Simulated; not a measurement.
# Zn3Ge: one candidate structure

Aim: relax Zn3Ge from this start, Ni3Sn (D0_19) type (P6_3/mmc, No. 194), and see where it ends.

Computed with an electronic-structure code (DFT PBE, scalar-relativistic, plane waves, PAW, unless a step's input says otherwise).

## Step 1: The starting structure

It takes space group P6_3/mmc (No. 194, hexagonal). The conventional cell has a = 5.647 Å, b = 5.647 Å, c = 4.532 Å, α = 90.00°, β = 90.00°, γ = 120.00°. Around Zn (site symmetry mm2) lie 4 Ge at 2.79 to 2.82 Å and 8 Zn at 2.79 to 2.83 Å. Ge (site symmetry -6m2) has 12 Zn at 2.79 to 2.82 Å as nearest neighbours.

Coordinates:

```cif
data_structure
_symmetry_space_group_name_H-M 'P6_3/mmc'
_symmetry_Int_Tables_number 194
_cell_length_a 5.6469
_cell_length_b 5.6469
_cell_length_c 4.5325
_cell_angle_alpha 90.000
_cell_angle_beta 90.000
_cell_angle_gamma 120.000
_cell_volume 125.17
loop_
_atom_site_label
_atom_site_type_symbol
_atom_site_symmetry_multiplicity
_atom_site_Wyckoff_symbol
_atom_site_fract_x
_atom_site_fract_y
_atom_site_fract_z
_atom_site_occupancy
Zn1 Zn 6 h 0.83300 0.66600 0.25000 1
Ge1 Ge 2 c 0.33333 0.66667 0.25000 1
```

## Step 2: Probe: one point at the start

File input.yaml:

```yaml
crystal:
  lattice:
    - [5.6468806371, 0.0, 0.0]
    - [-2.8234403185, 4.8903420838, 0.0]
    - [0.0, 0.0, 4.5324929815]
  atoms:
    - { symbol: Zn, position: [0.833, 0.666, 0.25] }
    - { symbol: Zn, position: [0.167, 0.833, 0.75] }
    - { symbol: Zn, position: [0.334, 0.167, 0.25] }
    - { symbol: Zn, position: [0.167, 0.334, 0.75] }
    - { symbol: Zn, position: [0.833, 0.167, 0.25] }
    - { symbol: Zn, position: [0.666, 0.833, 0.75] }
    - { symbol: Ge, position: [0.3333333333, 0.6666666667, 0.25] }
    - { symbol: Ge, position: [0.6666666667, 0.3333333333, 0.75] }
basis:
  ecutwfc: 420
kpoints:
  mp_grid: { grid: [6, 6, 4] }
hamiltonian:
  xc: pbe
scf:
  occupations: { method: gaussian, width: 0.1 }
  lower_state_search: "off"
output:
  forces: true
  stress: true
  eigenvalues: true
```

Run with:

```bash
$ dft run input.yaml --threads 1 --pin off --max-ram 2560MiB --backend cpu --events-out ev --progress --plain --runs-dir out
```

The program printed (excerpt; [...] marks lines left out):

```text
Warning: RAYON_NUM_THREADS=1 ignored (pool sized by the plan → 1); use --threads N
[...]
Pseudopotentials: kind: paw
Pseudopotential: Zn, paw, valence charge 12, recommended cutoff 420 eV (normal), Zn.paw
Pseudopotential: Ge, paw, valence charge 14, recommended cutoff 420 eV (normal), Ge.paw
Functional definition: PBE
[...]
Crystal: 8 atoms, lattice volume = 125.166 Å³
Basis set: ecut = 420 eV, 2427 PW (Γ), exchange–correlation on 80×80×64 points (8 copies of the dense FFT grid, shifted against one another)
Bands: 60, of which v1, the nominal top of the filled ones, is band 50 counted from 1 (49 counted from 0)
Symmetry: 24 space group operations
Space group: P63/mmc (ITA 194), of the structure as read, at distance tolerance 5.0e-5 Å
k-points: 21 of 144
[...]
SCF iter   1: F=—  HF=-28502.895522 eV  |F-HF|=—  |Δ(HF+E_count)|=         —  Δρ=1.56e-3  dr2=5.25e-3  ethr=1.77e-3  ⟨swp⟩=7.3  Hψ=5260  notcnv=0  defer=11
[...]
SCF iter   8: F=-28502.894322 eV  HF=-28502.894322 eV  |F-HF|=6.29e-10  |Δ(HF+E_count)|=   2.82e-8  Δρ=1.67e-6  dr2=2.88e-9  ethr=1.00e-10  ⟨swp⟩=8.5  Hψ=5350  notcnv=0
[...]
SCF converged after 8 iterations
Free energy (F): -28502.894322 eV
[...]
E sigma→0 (E₀):  -28502.890469 eV
Entropy (-TS):   -0.007706 eV (-0.963 meV/atom)
Fermi energy:    11.710836 eV
[...]
--- Forces (eV/Å), atoms counted from 1 ---
  atom   1  Zn     0.00000000     0.19281597    -0.00000000
  atom   2  Zn    -0.16698353     0.09640798    -0.00000000
  atom   3  Zn    -0.16698353    -0.09640798     0.00000000
  atom   4  Zn    -0.00000000    -0.19281597     0.00000000
  atom   5  Zn     0.16698353    -0.09640798     0.00000000
  atom   6  Zn     0.16698353     0.09640798    -0.00000000
  atom   7  Ge     0.00000000     0.00000000     0.00000000
  atom   8  Ge    -0.00000000    -0.00000000    -0.00000000
[...]
--- Stress (GPa, compression-positive) ---
        4.485416      -0.000000       0.000000
       -0.000000       4.485416      -0.000000
        0.000000      -0.000000       5.744874
  P = ⅓ Tr σ = 4.9052 GPa (49.052 kbar)
--- Band table (eV; the first three rows and the last of 21) ---
[...]
```

Run time: 9.8 s. Hardware: 1 thread of Arm Neoverse V2, shared host; peak memory 0.44 GiB.

The probe gives pressure 4.9 GPa, largest force 0.19 eV/Å, gap on this mesh none (metal). Stress or forces are large, so a loose relaxation on a coarse mesh comes first.

## Step 3: Rough relaxation on the coarse mesh

input.yaml, as its differences from that of step 2:

```diff
@@ -27 +27,6 @@
   eigenvalues: true
+relax:
+  adjacent_minimum: "off"
+  f_tol: 0.04
+  max_steps: 70
+  cell: { stress_tol: 0.4 }
```

Run with:

```bash
$ dft run input.yaml --threads 1 --pin off --max-ram 2560MiB --backend cpu --events-out ev --progress --plain --runs-dir out
```

The program printed:

```text
Warning: RAYON_NUM_THREADS=1 ignored (pool sized by the plan → 1); use --threads N
Engine: dft, aarch64-unknown-linux-gnu
[... 4 set-up lines as earlier in the session ...]
  parameter kappa = 0.804
  parameter beta = 0.06672455060314922
  exchange = pbe_x(kappa = kappa, mu = beta*pi^2/3)
  correlation = pbe_c(beta = beta)
Crystal: 8 atoms, lattice volume = 125.166 Å³
Basis set: ecut = 420 eV, 2427 PW (Γ), exchange–correlation on 80×80×64 points (8 copies of the dense FFT grid, shifted against one another)
Bands: 60, of which v1, the nominal top of the filled ones, is band 50 counted from 1 (49 counted from 0)
[... 2 set-up lines as earlier in the session ...]
k-points: 21 of 144
Non-local potential: Zn, projectors of the file, l = 0: 2, l = 1: 2, l = 2: 3, l = 3: 1
Non-local potential: Ge, projectors of the file, l = 0: 2, l = 1: 2, l = 2: 3, l = 3: 1
PAW form: soft (Blöchl's): semilocal exchange-correlation on the pseudo side does not see the compensation charge
PAW one-centre angular grid: Zn, 590 points (default); XC on 64 Gauss nodes
PAW one-centre angular grid: Ge, 590 points (default); XC on 64 Gauss nodes
Initial density: superposition of atomic densities (neutral atoms: chi_scale 0, normalization atom), corrected by the library's trained network
Initial wavefunctions: pseudopotential atomic-orbital guess
Functional: x = pbe(κ = 0.804, μ = 0.2195149727645171), c = pbe(β = 0.06672455060314922)
SCF iter   1: F=—  HF=-28502.895522 eV  |F-HF|=—  |Δ(HF+E_count)|=         —  Δρ=1.56e-3  dr2=5.25e-3  ethr=1.77e-3  ⟨swp⟩=7.3  Hψ=5260  notcnv=0  defer=11
preconditioner: auto → Kerker (q_TF=auto, 2.628 Å⁻¹)  [metal: Δε(μ)=0.060 eV  Ē_g=13.803 eV  σ=0.100 eV  W_gap=0.32  n_scr=44 (ndim 8)  ℏωp=33.2 eV  f_vac=0.000  D(μ)=1.53/eV (n_scr^D=8)]
SCF iter   2: F=—  HF=-28502.894569 eV  |F-HF|=—  |Δ(HF+E_count)|=   9.53e-4  Δρ=8.59e-4  dr2=1.88e-3  ethr=5.25e-6  ⟨swp⟩=2.2  Hψ=2476  notcnv=0  defer=11
SCF iter   3: F=—  HF=-28502.894485 eV  |F-HF|=—  |Δ(HF+E_count)|=   8.37e-5  Δρ=5.54e-4  dr2=4.77e-4  ethr=1.88e-6  ⟨swp⟩=2.0  Hψ=2241  notcnv=0  defer=11
SCF iter   4: F=—  HF=-28502.894284 eV  |F-HF|=—  |Δ(HF+E_count)|=   2.01e-4  Δρ=1.81e-4  dr2=4.34e-5  ethr=4.77e-7  ⟨swp⟩=2.0  Hψ=2014  notcnv=0  defer=11
SCF iter   5: F=—  HF=-28502.894321 eV  |F-HF|=—  |Δ(HF+E_count)|=   3.72e-5  Δρ=7.36e-5  dr2=6.63e-6  ethr=4.34e-8  ⟨swp⟩=2.0  Hψ=2247  notcnv=0  defer=11
SCF iter   6: F=—  HF=-28502.894322 eV  |F-HF|=—  |Δ(HF+E_count)|=   6.36e-7  Δρ=3.14e-5  dr2=1.35e-6  ethr=6.63e-9  ⟨swp⟩=2.0  Hψ=2005  notcnv=0  defer=11
SCF iter   7: F=—  HF=-28502.894322 eV  |F-HF|=—  |Δ(HF+E_count)|=   5.31e-8  Δρ=1.15e-5  dr2=1.51e-7  ethr=1.35e-9  ⟨swp⟩=2.0  Hψ=2246  notcnv=0  defer=11
SCF iter   8: F=-28502.894322 eV  HF=-28502.894322 eV  |F-HF|=6.26e-10  |Δ(HF+E_count)|=   2.83e-8  Δρ=1.68e-6  dr2=2.87e-9  ethr=1.00e-10  ⟨swp⟩=8.5  Hψ=5352  notcnv=0
SCF 1 converged in 8 iterations: F = -28502.894322 eV  dr2 = 2.87e-9
relax step   1: F+E_penalty+E_count = -28502.89432176 eV  Δ(F+E_penalty+E_count) = +0.000e0 eV  max|allowed force component| = 1.928e-1 eV/Å  Δτ_max = 0.0000 Å  P = +4.905 GPa  Ω = 125.166 Å³  (8 SCF iters, dr2 threshold 1.00e-7 eV, accepted)
Crystal: 8 atoms, lattice volume = 133.307 Å³
Basis set: ecut = 420 eV, 2643 PW (Γ), exchange–correlation on 80×80×64 points (8 copies of the dense FFT grid, shifted against one another)
Initial density: handed on by an earlier stage of this run
Initial wavefunctions: those handed on with the density
iter 1 solved again at ethr=2.26e-5 eV; its pass at ethr=3.10e-3 eV (dr2=2.26e-2 eV) is discarded
SCF iter   1: F=—  HF=-28503.032789 eV  |F-HF|=—  |Δ(HF+E_count)|=         —  Δρ=4.38e-3  dr2=2.45e-2  ethr=2.26e-5  ⟨swp⟩=2.1  Hψ=6597  notcnv=0
preconditioner: auto → Resta (q_TF=auto, 2.601 Å⁻¹)  ε∞=6.6  [insulator: Δε(μ)=0.139 eV  Ē_g=13.561 eV  σ=0.100 eV  W_gap=0.61  n_scr=44 (ndim 8)  ℏωp=32.2 eV  f_vac=0.000  D(μ)=0.83/eV (n_scr^D=0)  ε∞_Penn≈6.6]
SCF iter   2: F=—  HF=-28503.027312 eV  |F-HF|=—  |Δ(HF+E_count)|=   5.48e-3  Δρ=1.19e-3  dr2=2.13e-3  ethr=2.26e-5  ⟨swp⟩=2.0  Hψ=2032  notcnv=0
SCF iter   3: F=—  HF=-28503.025995 eV  |F-HF|=—  |Δ(HF+E_count)|=   1.32e-3  Δρ=1.03e-3  dr2=1.68e-3  ethr=2.13e-6  ⟨swp⟩=2.0  Hψ=2029  notcnv=0
SCF iter   4: F=—  HF=-28503.025497 eV  |F-HF|=—  |Δ(HF+E_count)|=   4.98e-4  Δρ=2.99e-4  dr2=5.39e-5  ethr=1.68e-6  ⟨swp⟩=2.0  Hψ=2038  notcnv=0
SCF iter   5: F=—  HF=-28503.025604 eV  |F-HF|=—  |Δ(HF+E_count)|=   1.07e-4  Δρ=5.62e-5  dr2=2.79e-6  ethr=5.39e-8  ⟨swp⟩=2.0  Hψ=2052  notcnv=0
SCF iter   6: F=-28503.025604 eV  HF=-28503.025604 eV  |F-HF|=2.59e-8  |Δ(HF+E_count)|=   2.75e-7  Δρ=9.10e-6  dr2=5.14e-8  ethr=8.00e-10  ⟨swp⟩=6.8  Hψ=5631  notcnv=0
SCF 2 converged in 6 iterations: F = -28503.025604 eV  dr2 = 5.14e-8
relax step   2: F+E_penalty+E_count = -28503.02560408 eV  Δ(F+E_penalty+E_count) = -1.313e-1 eV  max|allowed force component| = 5.681e-2 eV/Å  Δτ_max = 0.0202 Å  P = +0.053 GPa  Ω = 133.307 Å³  energy of the carried Pulay correction = -4.880e-3 eV  (6 SCF iters, dr2 threshold 8.00e-7 eV, accepted)
Crystal: 8 atoms, lattice volume = 133.479 Å³
Basis set: ecut = 420 eV, 2667 PW (Γ), exchange–correlation on 80×80×64 points (8 copies of the dense FFT grid, shifted against one another)
iter 1 solved again at ethr=2.18e-7 eV; its pass at ethr=3.10e-3 eV (dr2=2.18e-4 eV) is discarded
SCF iter   1: F=—  HF=-28503.027858 eV  |F-HF|=—  |Δ(HF+E_count)|=         —  Δρ=2.76e-4  dr2=2.23e-4  ethr=2.18e-7  ⟨swp⟩=3.0  Hψ=6267  notcnv=0
preconditioner: auto → Resta (q_TF=auto, 2.600 Å⁻¹)  ε∞=6.7  [insulator: Δε(μ)=0.145 eV  Ē_g=13.497 eV  σ=0.100 eV  W_gap=0.63  n_scr=44 (ndim 8)  ℏωp=32.1 eV  f_vac=0.000  D(μ)=0.79/eV (n_scr^D=0)  ε∞_Penn≈6.7]
SCF iter   2: F=—  HF=-28503.027819 eV  |F-HF|=—  |Δ(HF+E_count)|=   3.88e-5  Δρ=1.44e-4  dr2=5.49e-5  ethr=2.18e-7  ⟨swp⟩=1.7  Hψ=1288  notcnv=0
SCF iter   3: F=—  HF=-28503.027864 eV  |F-HF|=—  |Δ(HF+E_count)|=   4.50e-5  Δρ=6.84e-5  dr2=3.84e-6  ethr=5.49e-8  ⟨swp⟩=2.0  Hψ=2061  notcnv=0
SCF iter   4: F=—  HF=-28503.027862 eV  |F-HF|=—  |Δ(HF+E_count)|=   1.76e-6  Δρ=2.93e-5  dr2=8.68e-7  ethr=3.84e-9  ⟨swp⟩=2.0  Hψ=2081  notcnv=0
SCF iter   5: F=-28503.027862 eV  HF=-28503.027862 eV  |F-HF|=9.93e-8  |Δ(HF+E_count)|=   1.18e-7  Δρ=8.32e-6  dr2=8.52e-8  ethr=2.02e-10  ⟨swp⟩=5.8  Hψ=5227  notcnv=0
SCF 3 converged in 5 iterations: F = -28503.027862 eV  dr2 = 8.52e-8
relax step   3: F+E_penalty+E_count = -28503.02786202 eV  Δ(F+E_penalty+E_count) = -2.258e-3 eV  max|allowed force component| = 3.037e-2 eV/Å  Δτ_max = 0.0061 Å  P = -0.047 GPa  Ω = 133.479 Å³  energy of the carried Pulay correction = -4.981e-3 eV  (5 SCF iters, dr2 threshold 2.02e-7 eV, accepted)
Initial wavefunctions: pseudopotential atomic-orbital guess (no wavefunctions were taken with the density)
iter 1 solved again at ethr=9.35e-8 eV; its pass at ethr=3.10e-3 eV (dr2=9.35e-5 eV) is discarded
SCF iter   1: F=—  HF=-28503.023466 eV  |F-HF|=—  |Δ(HF+E_count)|=         —  Δρ=1.34e-3  dr2=5.38e-5  ethr=9.35e-8  ⟨swp⟩=2.6  Hψ=7969  notcnv=0
preconditioner: auto → Resta (q_TF=auto, 2.600 Å⁻¹)  ε∞=6.7  [insulator: Δε(μ)=0.147 eV  Ē_g=13.497 eV  σ=0.100 eV  W_gap=0.63  n_scr=44 (ndim 8)  ℏωp=32.1 eV  f_vac=0.000  D(μ)=0.79/eV (n_scr^D=0)  ε∞_Penn≈6.7]
SCF iter   2: F=—  HF=-28503.030751 eV  |F-HF|=—  |Δ(HF+E_count)|=   7.29e-3  Δρ=6.91e-4  dr2=2.68e-5  ethr=5.38e-8  ⟨swp⟩=2.0  Hψ=2050  notcnv=0
SCF iter   3: F=—  HF=-28503.033021 eV  |F-HF|=—  |Δ(HF+E_count)|=   2.27e-3  Δρ=1.73e-4  dr2=2.36e-6  ethr=2.68e-8  ⟨swp⟩=2.0  Hψ=2059  notcnv=0
SCF iter   4: F=—  HF=-28503.033160 eV  |F-HF|=—  |Δ(HF+E_count)|=   1.39e-4  Δρ=1.02e-5  dr2=3.03e-8  ethr=2.36e-9  ⟨swp⟩=2.0  Hψ=2092  notcnv=0
SCF iter   5: F=—  HF=-28503.033160 eV  |F-HF|=—  |Δ(HF+E_count)|=   3.44e-7  Δρ=4.98e-6  dr2=8.70e-9  ethr=5.12e-12  ⟨swp⟩=5.3  Hψ=4855  notcnv=0
SCF iter   6: F=-28503.033160 eV  HF=-28503.033160 eV  |F-HF|=1.20e-8  |Δ(HF+E_count)|=   5.06e-8  Δρ=1.94e-6  dr2=1.32e-9  ethr=5.12e-12  ⟨swp⟩=4.0  Hψ=4498  notcnv=0
SCF 4 converged in 6 iterations: F = -28503.033160 eV  dr2 = 1.32e-9
relax step   4: F+E_penalty+E_count = -28503.03316001 eV  Δ(F+E_penalty+E_count) = -5.298e-3 eV  max|allowed force component| = 3.017e-2 eV/Å  Δτ_max = 0.0000 Å  P = -0.031 GPa  Ω = 133.479 Å³  stress off target by 8.82e-2 GPa  SCF on the basis re-selected at this cell (its energy is not comparable with the rows above)  (6 SCF iters)
basis re-selected at this cell: Δ(F+E_penalty+E_count) = -5.298e-3 eV, ΔP = +0.016 GPa vs the last step (what re-selecting the basis moved, of the pressure what is left beyond the Pulay correction that the steps carried, after the strain that the cell walked since its last selection, with what the two solves' SCF thresholds leave and, on support functions, any second-order correction that the steps lacked; it is no measure of the basis error at this ecutwfc). This SCF's stress stands 8.82e-2 GPa from its target on what of the cell is left free (relax.cell.stress_tol is 4.00e-1 GPa) and its largest allowed force component is 3.02e-2 eV/Å (relax.f_tol is 4.00e-2 eV/Å): within both
SCF converged after 6 iterations
Free energy (F): -28503.033160 eV
Harris-Foulkes:  -28503.033160 eV  (|F-HF|=1.20e-8)
Internal energy: -28503.029185 eV  (E = F + TS)
E sigma→0 (E₀):  -28503.031173 eV
Entropy (-TS):   -0.003975 eV (-0.497 meV/atom)
Fermi energy:    10.715247 eV
--- Per-component energies (eV) ---
  E_band       = 33.963058
  E_kinetic    = 1004.480447
  E_local      = -13640.786385  (includes V_loc(G=0)·N_el)
  E_nonlocal   = 4500.818171
  E_hartree    = 5792.308054
  E_xc         = -974.946893
  E_vxc        = -441.204199  (∫ρ·V_xc dr)
  E_paw        = -14987.610261  (= ΣΔE_a)
  E_vpaw       = -2973.964116  (= ΣTr[D̂ρ^β])
  E_aug_tail   = -0.001900  (compensation charges beyond the density's cutoff)
  E_ewald      = -10197.290418
  E_smearing   = -0.003975  (= −TS)
  E_closure    = -0.000000  (closes the sum)
  Σ components = -28503.033160   (vs F -28503.033160, Δ=0.00e0)
--- Forces (eV/Å), atoms counted from 1 ---
  atom   1  Zn     0.00000000     0.03016752     0.00000000
  atom   2  Zn    -0.02612584     0.01508376    -0.00000000
  atom   3  Zn    -0.02612584    -0.01508376     0.00000000
  atom   4  Zn    -0.00000000    -0.03016752    -0.00000000
  atom   5  Zn     0.02612584    -0.01508376     0.00000000
  atom   6  Zn     0.02612584     0.01508376    -0.00000000
  atom   7  Ge    -0.00000000     0.00000000     0.00000000
  atom   8  Ge     0.00000000    -0.00000000    -0.00000000
  max |Σ_I F_I| component: 1.16e-17 eV/Å
--- Stress (GPa, compression-positive) ---
       -0.088190       0.000000      -0.000000
        0.000000      -0.088190      -0.000000
       -0.000000      -0.000000       0.083355
  P = ⅓ Tr σ = -0.0310 GPa (-0.310 kbar)
--- Band table (eV; the first three rows and the last of 21) ---
  k-point 0: bands = ["-14.0605", "-14.0572", "-14.0567", "-14.0567", "-14.0523", "-14.0523", "-14.0516", "-14.0516", "-14.0510", "-14.0510", "-0.7764", "1.4737", "2.6774", "2.6875", "2.7659", "2.8069", "2.8069", "2.8436", "2.8436", "2.9861", "2.9861", "3.1015", "3.1738", "3.1738", "3.2015", "3.2213", "3.2599", "3.2599", "3.3517", "3.3517", "3.4196", "3.4196", "3.4929", "3.4929", "3.5176", "3.5176", "3.5370", "3.5370", "3.6754", "3.7018", "3.7168", "4.5975", "6.0886", "6.3635", "6.3635", "6.8790", "6.9730", "6.9730", "8.1745", "11.1921", "11.5208", "12.2814", "12.2814", "12.9852", "13.5717", "13.5717", "14.1631", "14.1631", "14.7503", "15.3302"]
  k-point 1: bands = ["-14.0593", "-14.0571", "-14.0569", "-14.0569", "-14.0544", "-14.0544", "-14.0504", "-14.0504", "-14.0502", "-14.0502", "-0.3865", "1.3406", "2.6015", "2.7106", "2.8113", "2.8113", "2.8528", "2.8528", "2.8625", "2.9727", "3.0089", "3.0089", "3.0150", "3.0150", "3.1810", "3.3706", "3.3706", "3.3793", "3.3856", "3.3856", "3.4186", "3.4186", "3.4559", "3.4559", "3.4881", "3.4881", "3.5977", "3.6806", "3.6806", "3.6897", "3.7120", "3.9496", "5.6750", "6.6225", "6.7133", "6.7133", "7.1836", "7.1836", "8.5614", "10.6703", "10.6801", "10.6801", "10.9280", "10.9280", "11.3988", "14.9104", "16.5478", "16.5478", "17.4886", "17.6347"]
  k-point 2: bands = ["-14.0576", "-14.0576", "-14.0564", "-14.0564", "-14.0564", "-14.0564", "-14.0498", "-14.0498", "-14.0498", "-14.0498", "0.6113", "0.6113", "2.5087", "2.5087", "2.8520", "2.8520", "2.8520", "2.8520", "2.9557", "2.9557", "2.9557", "2.9557", "2.9747", "2.9747", "3.3163", "3.3163", "3.3592", "3.3592", "3.3592", "3.3592", "3.3823", "3.3823", "3.4813", "3.4813", "3.4813", "3.4813", "3.6431", "3.6431", "3.6431", "3.6431", "3.7004", "3.7004", "6.3971", "6.3971", "7.4219", "7.4219", "7.4219", "7.4219", "8.4362", "8.4362", "9.4766", "9.4766", "9.4766", "9.4766", "15.9387", "15.9387", "18.0393", "18.0393", "18.0393", "18.0393"]
  k-point 20: bands = ["-14.0574", "-14.0574", "-14.0553", "-14.0553", "-14.0548", "-14.0548", "-14.0508", "-14.0508", "-14.0504", "-14.0504", "1.2423", "1.2423", "2.7292", "2.7292", "2.8742", "2.8742", "2.9800", "2.9800", "3.0344", "3.0344", "3.0506", "3.0506", "3.0528", "3.0528", "3.0903", "3.0903", "3.1525", "3.1525", "3.3022", "3.3022", "3.3043", "3.3043", "3.4091", "3.4091", "3.4269", "3.4269", "3.5318", "3.5318", "3.6360", "3.6360", "3.6831", "3.6831", "4.6335", "4.6335", "4.6498", "4.6498", "9.5381", "9.5381", "9.9149", "9.9149", "10.8269", "10.8269", "15.2423", "15.2423", "15.3500", "15.3500", "15.7674", "15.7674", "16.0353", "16.0353"]
--- Relaxed structure (3 steps of the walk, 3 accepted, 1 SCFs on fresh bases) ---
  F+E_penalty+E_count = -28503.03316001 eV   max|allowed force component| = 3.017e-2 eV/Å   (the final SCF, on the basis selected at the relaxed cell)
  cell:  # Å, volume = 133.4794 Å³
    - [5.750167941413984, -2.9395618687168985e-11, 4.884481377125617e-18]
    - [-2.875083970681535, 4.979791513306078, -2.442240688541184e-18]
    - [3.9205499430585965e-18, -2.3267766668686617e-34, 4.661468030471921]
  atoms:
    - { symbol: Zn, position: [0.8356924309180631, 0.6713848618361262, 0.24999999999999997] }
    - { symbol: Zn, position: [0.1643075690819369, 0.835692430918063, 0.7499999999999999] }
    - { symbol: Zn, position: [0.3286151381638737, 0.16430756908193686, 0.24999999999999997] }
    - { symbol: Zn, position: [0.1643075690819369, 0.3286151381638737, 0.7499999999999999] }
    - { symbol: Zn, position: [0.8356924309180629, 0.1643075690819369, 0.24999999999999997] }
    - { symbol: Zn, position: [0.6713848618361262, 0.8356924309180629, 0.7499999999999999] }
    - { symbol: Ge, position: [0.3333333333333333, 0.6666666666666666, 0.24999999999999997] }
    - { symbol: Ge, position: [0.6666666666666666, 0.33333333333333326, 0.7499999999999999] }
```

Wall time 40 s (1 thread of Arm Neoverse V2, shared host); peak memory 0.47 GiB.

Step by step:

```csv
step,E - E(step 1) (eV/cell),largest force component (eV/Å),pressure (GPa),volume (Å³)
1,0.0000,0.1928,4.91,125.17
2,-0.1313,0.0568,0.05,133.31
3,-0.1335,0.0304,-0.05,133.48
4,-0.1388,0.0302,-0.03,133.48
```

Step 1 is the start. Step 4 repeats the geometry before it on a plane-wave basis chosen anew for that cell, so its energy need not be comparable with the rows above.

|  | before | after | change |
| --- | --- | --- | --- |
| a (Å) | 5.647 | 5.750 | +1.8 % |
| b (Å) | 5.647 | 5.750 | +1.8 % |
| c (Å) | 4.532 | 4.661 | +2.8 % |
| volume (Å³/atom) | 15.65 | 16.68 | +6.6 % |
| shortest distance (Å) | 2.790 | 2.834 | +1.6 % |
| space group (0.01 Å) | P6_3/mmc | P6_3/mmc | same |

Forces and stress were held to the start's 24 operations: a distortion of lower symmetry was not tested.

(Continued in part 2 of 2.)
